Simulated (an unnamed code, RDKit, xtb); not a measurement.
# C4H8F2Si: which of the isomers drawn lies lowest?, part 2 of 2

Which of a sample of isomers of C4H8F2Si is the most stable in the gas at 298.15 K, and what are its properties? The sample is small against all isomers, and the most stable one of this formula need not be in it.

xtb, the unnamed code and PySCF; isolated molecules.

## (10) c895a at MP2/def2-TZVPP

Contents of input.yaml:

```yaml
crystal:
  periodic: [false, false, false]
  atoms:
    - {symbol: C, position_ang: [-2.243302, 1.226112, 0.928352]}
    - {symbol: C, position_ang: [-1.479054, 0.447421, 1.705487]}
    - {symbol: C, position_ang: [-1.508343, 0.525100, 3.202436]}
    - {symbol: C, position_ang: [-0.484673, -0.520863, 1.119560]}
    - {symbol: F, position_ang: [2.279428, -0.765597, 0.457638]}
    - {symbol: F, position_ang: [1.661142, 0.858489, 2.377770]}
    - {symbol: Si, position_ang: [1.168368, 0.307758, 0.936226]}
    - {symbol: H, position_ang: [-2.934229, 1.953536, 1.361996]}
    - {symbol: H, position_ang: [-2.209652, 1.157360, -0.162818]}
    - {symbol: H, position_ang: [-1.813314, -0.443276, 3.634036]}
    - {symbol: H, position_ang: [-2.205385, 1.296406, 3.556832]}
    - {symbol: H, position_ang: [-0.504965, 0.747490, 3.600324]}
    - {symbol: H, position_ang: [-0.791983, -0.857390, 0.115526]}
    - {symbol: H, position_ang: [-0.367550, -1.420570, 1.746693]}
    - {symbol: H, position_ang: [1.173606, 1.441085, -0.015003]}
basis:
  gaussian:
    orbitals: def2-TZVPP
correlation:
  method: mp2
  frozen_orbitals: {C: 1, H: 0, F: 1, Si: 5}
```

The run is started by

```sh
$ dft run input.yaml --threads 4 --pin off --max-ram 7830MiB --events-out events.jsonl --progress --plain --runs-dir runs
```

What it wrote:

```text
Warning: RAYON_NUM_THREADS=4 ignored (pool sized by the plan → 4); use --threads N
Functional definition: HF
  name "HF"
  exchange = exact_x
  correlation = 0
2029 factors; integrals over basis functions are off by at most 1.2e-3 eV
mean field evaluation 1: about -17524.7834 eV, gradient 4.8e1 eV
mean field evaluation 2: about -17525.0933 eV, gradient 4.9e1 eV
mean field evaluation 4: about -17530.4192 eV, gradient 5.0e0 eV
mean field evaluation 8: about -17530.5100 eV, gradient 2.7e-1 eV
mean field -17530.51036831 eV, -644.2343734287 hartree, gradient 6.3e-6 eV, S^2 0.000000; 0 other end points of the search recorded, 0 dependent functions left out
11 core orbitals not correlated: weight in the atoms' cores, before any rotation towards them, 1.000 or more for the frozen orbitals, at most 0.000 for the correlated occupied ones
reference -17530.51036831 eV, -644.2343734287 hartree; 21, 21 occupied and 308, 308 virtual orbitals, 2029 factors
second order -35.12764700 eV of doubles, -0.00000000 eV of singles
Total energy: -17565.63801532 eV, -645.5252906457 hartree
```

It took 9.3 s on 4 threads of Arm Neoverse V1, shared host; peak memory 1.2 GiB.

## (11) c190a at CCSD(T)/def2-SVP

Contents of input.yaml:

```yaml
crystal:
  periodic: [false, false, false]
  atoms:
    - symbol: C
      position_ang: [-1.175630, 2.319802, 2.131549]
    - symbol: C
      position_ang: [-1.772908, 1.929447, 0.789283]
    - symbol: C
      position_ang: [-1.423232, 0.461874, 0.512614]
    - symbol: C
      position_ang: [0.089516, 0.254513, 0.724672]
    - symbol: F
      position_ang: [-1.884468, 1.669308, 3.144878]
    - symbol: F
      position_ang: [1.666676, 2.545538, 1.516677]
    - symbol: Si
      position_ang: [0.541563, 1.495540, 2.064351]
    - symbol: H
      position_ang: [-1.218823, 3.404441, 2.318765]
    - symbol: H
      position_ang: [-1.326992, 2.578877, 0.014139]
    - symbol: H
      position_ang: [-2.860461, 2.108951, 0.777493]
    - symbol: H
      position_ang: [-1.742389, 0.157649, -0.496228]
    - symbol: H
      position_ang: [-1.983931, -0.164841, 1.224355]
    - symbol: H
      position_ang: [0.655625, 0.532051, -0.181708]
    - symbol: H
      position_ang: [0.348912, -0.789041, 0.955604]
    - symbol: H
      position_ang: [1.023505, 0.977083, 3.371189]
basis:
  gaussian: {orbitals: def2-SVP}
correlation: {method: ccsd_t, frozen_orbitals: {C: 1, H: 0, F: 1, Si: 5}}
```

The run is started by

```sh
$ dft run input.yaml --threads 4 --pin off --max-ram 7830MiB --events-out events.jsonl --progress --plain --runs-dir runs
```

What it wrote (excerpt; [...] marks lines left out):

```text
Warning: RAYON_NUM_THREADS=4 ignored (pool sized by the plan → 4); use --threads N
[... 2 set-up lines as earlier in the session ...]
[...]
1422 factors; integrals over basis functions are off by at most 1.5e-3 eV
[...]
mean field -17514.16002341 eV, -643.6335093364 hartree, gradient 9.5e-7 eV, S^2 0.000000; 0 other end points of the search recorded, 0 dependent functions left out
11 core orbitals not correlated: weight in the atoms' cores, before any rotation towards them, 1.000 or more for the frozen orbitals, at most 0.000 for the correlated occupied ones
reference -17514.16002341 eV, -643.6335093364 hartree; 21, 21 occupied and 110, 110 virtual orbitals, 1422 factors
second order -27.70785351 eV of doubles, -0.00000000 eV of singles
cycle   1  -28.55661112 eV  change   -8.5e-1 eV  update   1.1e-1
[...]
cycle   9  -29.36603043 eV  change   -2.2e-7 eV  update   1.8e-5
perturbative correction -0.76955075 eV, -0.0282804684 hartree
Total energy: -17544.29560459 eV, -644.7409715181 hartree
```

It took 33 s on 4 threads of Arm Neoverse V1, shared host; peak memory 1.2 GiB.

## (12) The ranking

Energies in kcal/mol from c895a; G adds the thermal terms to the CCSD(T)/def2-SVP + MP2/def2-TZVPP - MP2/def2-SVP energy. The columns left of the relaxed level are at the tight-binding geometries.

```tsv
label	SMILES	spin	r2SCAN-D4/def2-SVP	PBE0-D3(BJ)/def2-SVP	HF/def2-SVP	MP2/def2-SVP	CCSD(T)/def2-SVP + MP2/def2-TZVPP - MP2/def2-SVP	G	share at equilibrium	T1
c895a	C=C(C)C[SiH](F)F	singlet	0.0	0.0	0.0	0.0	0.0	0.0	100.0 %	0.011
c190a	F[C@@H]1CCC[Si@H]1F	singlet	31.4	28.5	37.7	37.3	40.8	44.1	< 0.1 %	0.010
c895at	C=C(C)C[SiH](F)F	triplet	95.1	60.4	43.9	69.4	69.3	65.0	< 0.1 %	0.012
```

Lowest found: c895a, `C=C(C)C[SiH](F)F`, a singlet. Bond lengths: C1–C2 1.340 Å, C2–C3 1.499 Å, C2–C4 1.507 Å, C4–Si7 1.858 Å, F5–Si7 1.617 Å, F6–Si7 1.620 Å, C1–H8 1.093 Å, C1–H9 1.094 Å, C3–H10 1.103 Å, C3–H11 1.098 Å, C3–H12 1.102 Å, C4–H13 1.103 Å, C4–H14 1.103 Å, Si7–H15 1.480 Å. Some angles: C1–C2–C3 122.5°, C1–C2–C4 121.6°, C3–C2–C4 115.8°, C2–C4–Si7 109.8°, C4–Si7–F5 110.1°, C4–Si7–F6 109.5°, F5–Si7–F6 106.3°, C2–C1–H8 121.2°, C2–C1–H9 121.6°, C2–C3–H10 110.5°.

```xyz
15

C    -2.2433    1.2261    0.9284
C    -1.4791    0.4474    1.7055
C    -1.5083    0.5251    3.2024
C    -0.4847   -0.5209    1.1196
F     2.2794   -0.7656    0.4576
F     1.6611    0.8585    2.3778
Si    1.1684    0.3078    0.9362
H    -2.9342    1.9535    1.3620
H    -2.2097    1.1574   -0.1628
H    -1.8133   -0.4433    3.6340
H    -2.2054    1.2964    3.5568
H    -0.5050    0.7475    3.6003
H    -0.7920   -0.8574    0.1155
H    -0.3675   -1.4206    1.7467
H     1.1736    1.4411   -0.0150
```

## (13) What came out

This closing draws on all 2 parts.

```
                                 quantity                                                                    value
                   lowest structure found                                                C=C(C)C[SiH](F)F, singlet
                            next finalist                  F[C@@H]1CCC[Si@H]1F, singlet, 44.1 kcal/mol higher in G
share at equilibrium, among the finalists                                                                  100.0 %
                                   funnel  35 starts, 35 minima at GFN2-xTB, 6 screening runs, 3 relaxed, 3 ranked
```

In words: The lowest structure found is `C=C(C)C[SiH](F)F`. The margin of 44.1 kcal/mol over the next finalist is beyond the usual error of the last level; it says nothing of structures that weren't ranked. r2SCAN-D4/def2-SVP, PBE0-D3(BJ)/def2-SVP, HF/def2-SVP and MP2/def2-SVP already put its bonding pattern lowest among the structures in one piece. One minimum inside the window was never screened. The search is not exhaustive (a finite list of starts, one conformer a finalist), so a lower isomer can't be ruled out. Only 14 drawn patterns were tried, so whole families of isomers are missing, and the result ranks this sample alone.
